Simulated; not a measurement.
# RbGe2: a trial structure relaxed, part 3 of 4

Where does this trial cell of RbGe2 go when cell and atoms are let free?

DFT PBE, scalar-relativistic, plane waves, PAW. The steps go on from the part before.

**4. Coarse relaxation, continued**

The end of the coarse run is made exact in the group found at a tolerance of 0.06 Å and reduced to its primitive cell.

input.yaml reads:

```yaml
crystal:
  lattice:
    - [3.6226456224, 0.0, 0.0]
    - [0.0, 3.6226456224, 0.0]
    - [0.0, 0.0, 13.0790511086]
  atoms:
    - { symbol: Rb, position: [0.5, 0.5, 0.2023056595] }
    - { symbol: Rb, position: [0.5, 0.5, 0.7976943405] }
    - { symbol: Ge, position: [0.0, 0.0, 0.5973395813] }
    - { symbol: Ge, position: [0.5, 0.5, 0.5] }
    - { symbol: Ge, position: [0.0, 0.0, 0.4026604187] }
    - { symbol: Ge, position: [0.0, 0.0, 0.0] }
basis:
  ecutwfc: 420
kpoints:
  mp_grid: { grid: [6, 6, 2] }
hamiltonian:
  xc: pbe
scf:
  occupations: { method: gaussian, width: 0.1 }
  lower_state_search: "off"
output:
  forces: true
  stress: true
  eigenvalues: true
relax:
  adjacent_minimum: "off"
  f_tol: 0.04
  max_steps: 70
  cell: { stress_tol: 0.4 }
```

Run with:

```sh
dft run input.yaml --threads 1 --pin off --max-ram 2048MiB --backend cpu --events-out ev --progress --plain --runs-dir out
```

The log of the run:

```text
Warning: RAYON_NUM_THREADS=1 ignored (pool sized by the plan → 1); use --threads N
Engine: dft, aarch64-unknown-linux-gnu
Pseudopotentials: kind: paw
Pseudopotential: Rb, paw, valence charge 9, recommended cutoff 420 eV (normal), Rb.paw
Pseudopotential: Ge, paw, valence charge 14, recommended cutoff 420 eV (normal), Ge.paw
Functional definition: PBE
  parameter kappa = 0.804
  parameter beta = 0.06672455060314922
  exchange = pbe_x(kappa = kappa, mu = beta*pi^2/3)
  correlation = pbe_c(beta = beta)
Crystal: 6 atoms, lattice volume = 171.644 Å³
Basis set: ecut = 420 eV, 3315 PW (Γ), exchange–correlation on 50×50×180 points (8 copies of the dense FFT grid, shifted against one another)
Bands: 45, of which v1, the nominal top of the filled ones, is band 37 counted from 1 (36 counted from 0)
Symmetry: 16 space group operations
Space group: P4/mmm (ITA 123), of the structure as read, at distance tolerance 5.6e-5 Å
k-points: 20 of 72
Non-local potential: Rb, projectors of the file, l = 0: 3, l = 1: 2, l = 2: 2
Non-local potential: Ge, projectors of the file, l = 0: 2, l = 1: 2, l = 2: 3, l = 3: 1
PAW form: soft (Blöchl's): semilocal exchange-correlation on the pseudo side does not see the compensation charge
PAW one-centre angular grid: Rb, 110 points (default); XC on 64 Gauss nodes
PAW one-centre angular grid: Ge, 590 points (default); XC on 64 Gauss nodes
Initial density: superposition of atomic densities (neutral atoms: chi_scale 0, normalization atom), corrected by the library's trained network
Initial wavefunctions: pseudopotential atomic-orbital guess
Functional: x = pbe(κ = 0.804, μ = 0.2195149727645171), c = pbe(β = 0.06672455060314922)
SCF iter   1: F=—  HF=-23713.594183 eV  |F-HF|=—  |Δ(HF+E_count)|=         —  Δρ=3.76e-3  dr2=5.45e-1  ethr=1.77e-3  ⟨swp⟩=7.3  Hψ=3541  notcnv=0
preconditioner: auto → Kerker (q_TF=auto, 2.371 Å⁻¹)  [metal: Δε(μ)=0.008 eV  Ē_g=9.985 eV  σ=0.100 eV  W_gap=0.04  n_scr=36 (ndim 8)  ℏωp=15.5 eV  f_vac=0.000  D(μ)=5.10/eV (n_scr^D=36)]
SCF iter   2: F=—  HF=-23713.573096 eV  |F-HF|=—  |Δ(HF+E_count)|=   2.11e-2  Δρ=2.14e-3  dr2=1.33e-1  ethr=7.37e-4  ⟨swp⟩=1.0  Hψ=1060  notcnv=0
SCF iter   3: F=—  HF=-23713.564536 eV  |F-HF|=—  |Δ(HF+E_count)|=   8.56e-3  Δρ=9.18e-4  dr2=1.52e-2  ethr=1.79e-4  ⟨swp⟩=1.0  Hψ=855  notcnv=0
SCF iter   4: F=—  HF=-23713.563222 eV  |F-HF|=—  |Δ(HF+E_count)|=   1.31e-3  Δρ=4.76e-4  dr2=8.51e-4  ethr=2.05e-5  ⟨swp⟩=2.0  Hψ=1134  notcnv=0
SCF iter   5: F=—  HF=-23713.562990 eV  |F-HF|=—  |Δ(HF+E_count)|=   2.32e-4  Δρ=2.34e-4  dr2=1.98e-4  ethr=1.15e-6  ⟨swp⟩=2.0  Hψ=1559  notcnv=0
SCF iter   6: F=—  HF=-23713.563009 eV  |F-HF|=—  |Δ(HF+E_count)|=   1.90e-5  Δρ=6.65e-5  dr2=8.69e-5  ethr=2.67e-7  ⟨swp⟩=2.0  Hψ=1251  notcnv=0
SCF iter   7: F=—  HF=-23713.563057 eV  |F-HF|=—  |Δ(HF+E_count)|=   4.85e-5  Δρ=2.80e-5  dr2=3.68e-6  ethr=1.17e-7  ⟨swp⟩=1.9  Hψ=887  notcnv=0
SCF iter   8: F=—  HF=-23713.563057 eV  |F-HF|=—  |Δ(HF+E_count)|=   1.82e-8  Δρ=1.62e-5  dr2=1.02e-6  ethr=4.97e-9  ⟨swp⟩=2.0  Hψ=1548  notcnv=0
SCF iter   9: F=—  HF=-23713.563057 eV  |F-HF|=—  |Δ(HF+E_count)|=   2.39e-7  Δρ=5.22e-6  dr2=1.92e-7  ethr=1.38e-9  ⟨swp⟩=2.0  Hψ=1559  notcnv=0
SCF iter  10: F=-23713.563057 eV  HF=-23713.563057 eV  |F-HF|=7.17e-8  |Δ(HF+E_count)|=   6.56e-9  Δρ=1.86e-6  dr2=8.07e-8  ethr=1.35e-10  ⟨swp⟩=9.6  Hψ=3535  notcnv=0
SCF 1 converged in 10 iterations: F = -23713.563057 eV  dr2 = 8.07e-8
relax step   1: F+E_penalty+E_count = -23713.56305699 eV  Δ(F+E_penalty+E_count) = +0.000e0 eV  max|allowed force component| = 4.320e-1 eV/Å  Δτ_max = 0.0000 Å  P = -0.198 GPa  Ω = 171.644 Å³  (10 SCF iters, dr2 threshold 1.00e-7 eV, accepted)
Crystal: 6 atoms, lattice volume = 169.234 Å³
Basis set: ecut = 420 eV, 3287 PW (Γ), exchange–correlation on 50×50×180 points (8 copies of the dense FFT grid, shifted against one another)
Initial density: handed on by an earlier stage of this run
Initial wavefunctions: those handed on with the density
iter 1 solved again at ethr=3.55e-5 eV; its pass at ethr=3.10e-3 eV (dr2=2.63e-2 eV) is discarded
SCF iter   1: F=—  HF=-23713.583457 eV  |F-HF|=—  |Δ(HF+E_count)|=         —  Δρ=1.92e-3  dr2=2.59e-2  ethr=3.55e-5  ⟨swp⟩=1.6  Hψ=4089  notcnv=0
preconditioner: auto → Kerker (q_TF=auto, 2.377 Å⁻¹)  [metal: Δε(μ)=0.020 eV  Ē_g=10.006 eV  σ=0.100 eV  W_gap=0.11  n_scr=36 (ndim 8)  ℏωp=15.6 eV  f_vac=0.000  D(μ)=4.49/eV (n_scr^D=28)]
SCF iter   2: F=—  HF=-23713.581850 eV  |F-HF|=—  |Δ(HF+E_count)|=   1.61e-3  Δρ=1.04e-3  dr2=6.19e-3  ethr=3.50e-5  ⟨swp⟩=1.0  Hψ=900  notcnv=0
SCF iter   3: F=—  HF=-23713.581200 eV  |F-HF|=—  |Δ(HF+E_count)|=   6.51e-4  Δρ=2.70e-4  dr2=3.90e-4  ethr=8.36e-6  ⟨swp⟩=1.4  Hψ=914  notcnv=0
SCF iter   4: F=—  HF=-23713.581221 eV  |F-HF|=—  |Δ(HF+E_count)|=   2.11e-5  Δρ=1.29e-4  dr2=7.88e-5  ethr=5.27e-7  ⟨swp⟩=2.0  Hψ=1566  notcnv=0
SCF iter   5: F=—  HF=-23713.581205 eV  |F-HF|=—  |Δ(HF+E_count)|=   1.59e-5  Δρ=5.93e-5  dr2=1.59e-5  ethr=1.06e-7  ⟨swp⟩=2.0  Hψ=1500  notcnv=0
SCF iter   6: F=—  HF=-23713.581205 eV  |F-HF|=—  |Δ(HF+E_count)|=   2.82e-7  Δρ=1.60e-5  dr2=2.08e-6  ethr=2.16e-8  ⟨swp⟩=2.2  Hψ=1167  notcnv=0
SCF iter   7: F=-23713.581205 eV  HF=-23713.581205 eV  |F-HF|=3.78e-7  |Δ(HF+E_count)|=   4.52e-8  Δρ=8.52e-6  dr2=2.73e-7  ethr=8.11e-10  ⟨swp⟩=6.5  Hψ=3896  notcnv=0
SCF 2 converged in 7 iterations: F = -23713.581205 eV  dr2 = 2.73e-7
relax step   2: F+E_penalty+E_count = -23713.58120501 eV  Δ(F+E_penalty+E_count) = -1.815e-2 eV  max|allowed force component| = 1.446e-1 eV/Å  Δτ_max = 0.0340 Å  P = -0.182 GPa  Ω = 169.234 Å³  energy of the carried Pulay correction = +2.200e-4 eV  (7 SCF iters, dr2 threshold 6.00e-7 eV, accepted)
Crystal: 6 atoms, lattice volume = 169.064 Å³
Basis set: ecut = 420 eV, 3279 PW (Γ), exchange–correlation on 50×50×180 points (8 copies of the dense FFT grid, shifted against one another)
iter 1 solved again at ethr=6.36e-6 eV; its pass at ethr=3.10e-3 eV (dr2=4.70e-3 eV) is discarded
SCF iter   1: F=—  HF=-23713.583310 eV  |F-HF|=—  |Δ(HF+E_count)|=         —  Δρ=5.80e-4  dr2=4.74e-3  ethr=6.36e-6  ⟨swp⟩=1.9  Hψ=3154  notcnv=0
preconditioner: auto → Kerker (q_TF=auto, 2.377 Å⁻¹)  [metal: Δε(μ)=0.034 eV  Ē_g=10.011 eV  σ=0.100 eV  W_gap=0.19  n_scr=36 (ndim 8)  ℏωp=15.6 eV  f_vac=0.000  D(μ)=4.13/eV (n_scr^D=28)]
SCF iter   2: F=—  HF=-23713.583055 eV  |F-HF|=—  |Δ(HF+E_count)|=   2.55e-4  Δρ=3.21e-4  dr2=1.53e-3  ethr=6.36e-6  ⟨swp⟩=1.0  Hψ=900  notcnv=0
SCF iter   3: F=—  HF=-23713.582915 eV  |F-HF|=—  |Δ(HF+E_count)|=   1.40e-4  Δρ=7.86e-5  dr2=3.78e-5  ethr=2.07e-6  ⟨swp⟩=1.2  Hψ=907  notcnv=0
SCF iter   4: F=—  HF=-23713.582999 eV  |F-HF|=—  |Δ(HF+E_count)|=   8.33e-5  Δρ=4.79e-5  dr2=9.82e-6  ethr=5.10e-8  ⟨swp⟩=2.0  Hψ=1523  notcnv=0
SCF iter   5: F=—  HF=-23713.582996 eV  |F-HF|=—  |Δ(HF+E_count)|=   2.64e-6  Δρ=1.82e-5  dr2=3.91e-6  ethr=1.33e-8  ⟨swp⟩=2.0  Hψ=1507  notcnv=0
SCF iter   6: F=-23713.582996 eV  HF=-23713.582996 eV  |F-HF|=1.53e-7  |Δ(HF+E_count)|=   4.09e-8  Δρ=7.39e-6  dr2=2.59e-7  ethr=8.11e-10  ⟨swp⟩=3.8  Hψ=3412  notcnv=0
SCF 3 converged in 6 iterations: F = -23713.582996 eV  dr2 = 2.59e-7
relax step   3: F+E_penalty+E_count = -23713.58299577 eV  Δ(F+E_penalty+E_count) = -1.791e-3 eV  max|allowed force component| = 1.868e-2 eV/Å  Δτ_max = 0.0082 Å  P = -0.071 GPa  Ω = 169.064 Å³  energy of the carried Pulay correction = +2.357e-4 eV  (6 SCF iters, dr2 threshold 6.00e-7 eV, accepted)
Basis set: ecut = 420 eV, 3279 PW (Γ), exchange–correlation on 48×48×180 points (8 copies of the dense FFT grid, shifted against one another)
Initial wavefunctions: pseudopotential atomic-orbital guess (no wavefunctions were taken with the density)
iter 1 solved again at ethr=1.55e-7 eV; its pass at ethr=3.10e-3 eV (dr2=1.15e-4 eV) is discarded
SCF iter   1: F=—  HF=-23713.582113 eV  |F-HF|=—  |Δ(HF+E_count)|=         —  Δρ=1.34e-4  dr2=8.23e-7  ethr=1.55e-7  ⟨swp⟩=3.5  Hψ=6047  notcnv=0
preconditioner: auto → Kerker (q_TF=auto, 2.377 Å⁻¹)  [metal: Δε(μ)=0.026 eV  Ē_g=10.011 eV  σ=0.100 eV  W_gap=0.14  n_scr=36 (ndim 8)  ℏωp=15.6 eV  f_vac=0.000  D(μ)=4.21/eV (n_scr^D=28)]
SCF iter   2: F=—  HF=-23713.582607 eV  |F-HF|=—  |Δ(HF+E_count)|=   4.94e-4  Δρ=6.79e-5  dr2=2.75e-7  ethr=1.11e-9  ⟨swp⟩=2.0  Hψ=1651  notcnv=0
SCF iter   3: F=—  HF=-23713.582732 eV  |F-HF|=—  |Δ(HF+E_count)|=   1.25e-4  Δρ=1.32e-5  dr2=2.77e-8  ethr=3.71e-10  ⟨swp⟩=2.0  Hψ=1164  notcnv=0
SCF iter   4: F=—  HF=-23713.582736 eV  |F-HF|=—  |Δ(HF+E_count)|=   4.69e-6  Δρ=1.86e-6  dr2=1.20e-8  ethr=3.74e-11  ⟨swp⟩=2.0  Hψ=1595  notcnv=0
SCF iter   5: F=-23713.582737 eV  HF=-23713.582737 eV  |F-HF|=9.39e-10  |Δ(HF+E_count)|=   3.64e-8  Δρ=7.08e-7  dr2=3.35e-9  ethr=5.19e-12  ⟨swp⟩=3.5  Hψ=3708  notcnv=0
SCF 4 converged in 5 iterations: F = -23713.582737 eV  dr2 = 3.35e-9
relax step   4: F+E_penalty+E_count = -23713.58273651 eV  Δ(F+E_penalty+E_count) = +2.593e-4 eV  max|allowed force component| = 1.866e-2 eV/Å  Δτ_max = 0.0000 Å  P = -0.070 GPa  Ω = 169.064 Å³  stress off target by 7.93e-2 GPa  SCF on the basis re-selected at this cell (its energy is not comparable with the rows above)  (5 SCF iters)
basis re-selected at this cell: Δ(F+E_penalty+E_count) = +2.593e-4 eV, ΔP = +0.001 GPa vs the last step (what re-selecting the basis moved, of the pressure what is left beyond the Pulay correction that the steps carried, after the strain that the cell walked since its last selection, with what the two solves' SCF thresholds leave and, on support functions, any second-order correction that the steps lacked; it is no measure of the basis error at this ecutwfc). The dense FFT grid was sized anew with the basis: this SCF ran on 24×24×90 points, the steps before it on 25×25×90, so part of this shift can come from that change (see relax.cell in the input reference). This SCF's stress stands 7.93e-2 GPa from its target on what of the cell is left free (relax.cell.stress_tol is 4.00e-1 GPa) and its largest allowed force component is 1.87e-2 eV/Å (relax.f_tol is 4.00e-2 eV/Å): within both
SCF converged after 5 iterations
Free energy (F): -23713.582737 eV
Harris-Foulkes:  -23713.582737 eV  (|F-HF|=9.39e-10)
Internal energy: -23713.561680 eV  (E = F + TS)
E sigma→0 (E₀):  -23713.572208 eV
Entropy (-TS):   -0.021057 eV (-3.509 meV/atom)
Fermi energy:    7.231783 eV
--- Per-component energies (eV) ---
  E_band       = -769.187506
  E_kinetic    = 825.492752
  E_local      = -14011.837608  (includes V_loc(G=0)·N_el)
  E_nonlocal   = 2008.838560
  E_hartree    = 6121.214163
  E_xc         = -562.043216
  E_vxc        = -529.976730  (∫ρ·V_xc dr)
  E_paw        = -13303.720415  (= ΣΔE_a)
  E_vpaw       = -1304.134879  (= ΣTr[D̂ρ^β])
  E_aug_tail   = 0.001222  (compensation charges beyond the density's cutoff)
  E_ewald      = -4791.507138
  E_smearing   = -0.021057  (= −TS)
  E_closure    = -0.000000  (closes the sum)
  Σ components = -23713.582737   (vs F -23713.582737, Δ=0.00e0)
--- Forces (eV/Å), atoms counted from 1 ---
  atom   1  Rb    -0.00000000     0.00000000     0.01065744
  atom   2  Rb     0.00000000    -0.00000000    -0.01065744
  atom   3  Ge     0.00000000    -0.00000000    -0.01866178
  atom   4  Ge    -0.00000000     0.00000000     0.00000000
  atom   5  Ge    -0.00000000     0.00000000     0.01866178
  atom   6  Ge    -0.00000000    -0.00000000     0.00000000
  max |Σ_I F_I| component: 1.87e-30 eV/Å
--- Stress (GPa, compression-positive) ---
       -0.065462       0.000000       0.000000
        0.000000      -0.065462      -0.000000
        0.000000      -0.000000      -0.079340
  P = ⅓ Tr σ = -0.0701 GPa (-0.701 kbar)
--- Band table (eV; the first three rows and the last of 20) ---
  k-point 0: bands = ["-20.4987", "-20.4981", "-17.3527", "-17.3370", "-17.2820", "-17.2710", "-17.2710", "-17.2292", "-17.2214", "-17.2127", "-17.2127", "-17.2107", "-17.2036", "-17.1681", "-17.1465", "-17.1465", "-17.1117", "-16.8235", "-16.8111", "-16.7652", "-16.7652", "-16.7515", "-5.2229", "-4.6589", "-4.4842", "-4.2083", "-4.2083", "-4.2064", "-4.2064", "-0.9005", "-0.6290", "2.8500", "5.6989", "5.8143", "6.2779", "6.2779", "7.9849", "9.0217", "10.0608", "10.0608", "10.3461", "10.3461", "10.6440", "10.8653", "10.8756"]
  k-point 1: bands = ["-20.4986", "-20.4981", "-17.3527", "-17.3370", "-17.2820", "-17.2710", "-17.2710", "-17.2292", "-17.2214", "-17.2127", "-17.2127", "-17.2107", "-17.2036", "-17.1681", "-17.1465", "-17.1465", "-17.1117", "-16.8235", "-16.8111", "-16.7652", "-16.7652", "-16.7515", "-5.2083", "-4.7378", "-4.4130", "-4.2082", "-4.2082", "-4.2065", "-4.2065", "-1.0280", "-0.4879", "2.7960", "5.4545", "6.2780", "6.2780", "6.5380", "7.1221", "9.9738", "10.0134", "10.0134", "10.3740", "10.4092", "10.4092", "10.7288", "10.7609"]
  k-point 2: bands = ["-20.4759", "-20.4754", "-17.3531", "-17.3298", "-17.2863", "-17.2800", "-17.2749", "-17.2395", "-17.2166", "-17.2145", "-17.2072", "-17.2011", "-17.1956", "-17.1688", "-17.1501", "-17.1471", "-17.1073", "-16.8208", "-16.8121", "-16.7663", "-16.7651", "-16.7504", "-4.9895", "-4.6062", "-4.5172", "-4.4869", "-4.3248", "-4.1835", "-4.1819", "-0.6450", "-0.4262", "2.1082", "4.4842", "6.0721", "6.6091", "7.0730", "7.7144", "8.5335", "8.8822", "9.4773", "10.2672", "10.5224", "11.2360", "11.2695", "11.8528"]
  k-point 19: bands = ["-20.3190", "-20.3186", "-17.3211", "-17.2855", "-17.2808", "-17.2808", "-17.2500", "-17.2431", "-17.2309", "-17.2215", "-17.2192", "-17.2192", "-17.2038", "-17.1980", "-17.1455", "-17.1455", "-17.1012", "-16.8196", "-16.8010", "-16.7693", "-16.7693", "-16.7436", "-5.0296", "-5.0296", "-5.0245", "-5.0245", "-4.3016", "-4.2905", "-1.0809", "0.2148", "1.2677", "1.6053", "2.4515", "2.4515", "5.9888", "6.1863", "6.1863", "6.6659", "6.6659", "7.2203", "7.8414", "8.9956", "10.1773", "10.1773", "11.2432"]
--- Relaxed structure (3 steps of the walk, 3 accepted, 1 SCFs on fresh bases) ---
  F+E_penalty+E_count = -23713.58273651 eV   max|allowed force component| = 1.866e-2 eV/Å   (the final SCF, on the basis selected at the relaxed cell)
  cell:  # Å, volume = 169.0639 Å³
    - [3.589425258418136, -3.7662713980224696e-34, -3.976162564474764e-33]
    - [-3.7662713980224696e-34, 3.589425258418136, 1.0004158400997184e-33]
    - [-1.4468687434849318e-32, 3.611860299448434e-33, 13.122033423787656]
  atoms:
    - { symbol: Rb, position: [0.5, 0.5, 0.20247993871930853] }
    - { symbol: Rb, position: [0.5, 0.5, 0.7975200612806916] }
    - { symbol: Ge, position: [7.134085074398446e-34, -2.3553288260958614e-35, 0.5993130322214375] }
    - { symbol: Ge, position: [0.5, 0.5, 0.5] }
    - { symbol: Ge, position: [3.944267225566779e-34, -2.1061243066558885e-35, 0.40068696777856255] }
    - { symbol: Ge, position: [3.0388241382682085e-34, -6.93965363162705e-36, 0.0] }
```

Run time: 34 s. Hardware: 1 thread of Arm Neoverse V2, shared host; peak memory 0.44 GiB.

Step by step:

| step | E - E(step 1) (eV/cell) | largest force component (eV/Å) | pressure (GPa) | volume (Å³) |
| --- | --- | --- | --- | --- |
| 1 | 0.0000 | 0.4320 | -0.20 | 171.64 |
| 2 | -0.0181 | 0.1446 | -0.18 | 169.23 |
| 3 | -0.0199 | 0.0187 | -0.07 | 169.06 |
| 4 | -0.0197 | 0.0187 | -0.07 | 169.06 |

Step 1 is the start. Step 4 repeats the geometry before it on a plane-wave basis chosen anew for that cell, so its energy need not be comparable with the rows above.

|  | before | after | change |
| --- | --- | --- | --- |
| a (Å) | 3.623 | 3.589 | -0.9 % |
| b (Å) | 3.623 | 3.589 | -0.9 % |
| c (Å) | 13.079 | 13.122 | +0.3 % |
| volume (Å³/atom) | 28.61 | 28.18 | -1.5 % |
| shortest distance (Å) | 2.546 | 2.606 | +2.4 % |
| space group (0.01 Å) | P4/mmm | P4/mmm | same |

Forces and stress were held to the start's 16 operations: a distortion of lower symmetry was not tested.

(Part 3 of 4 ends here.)
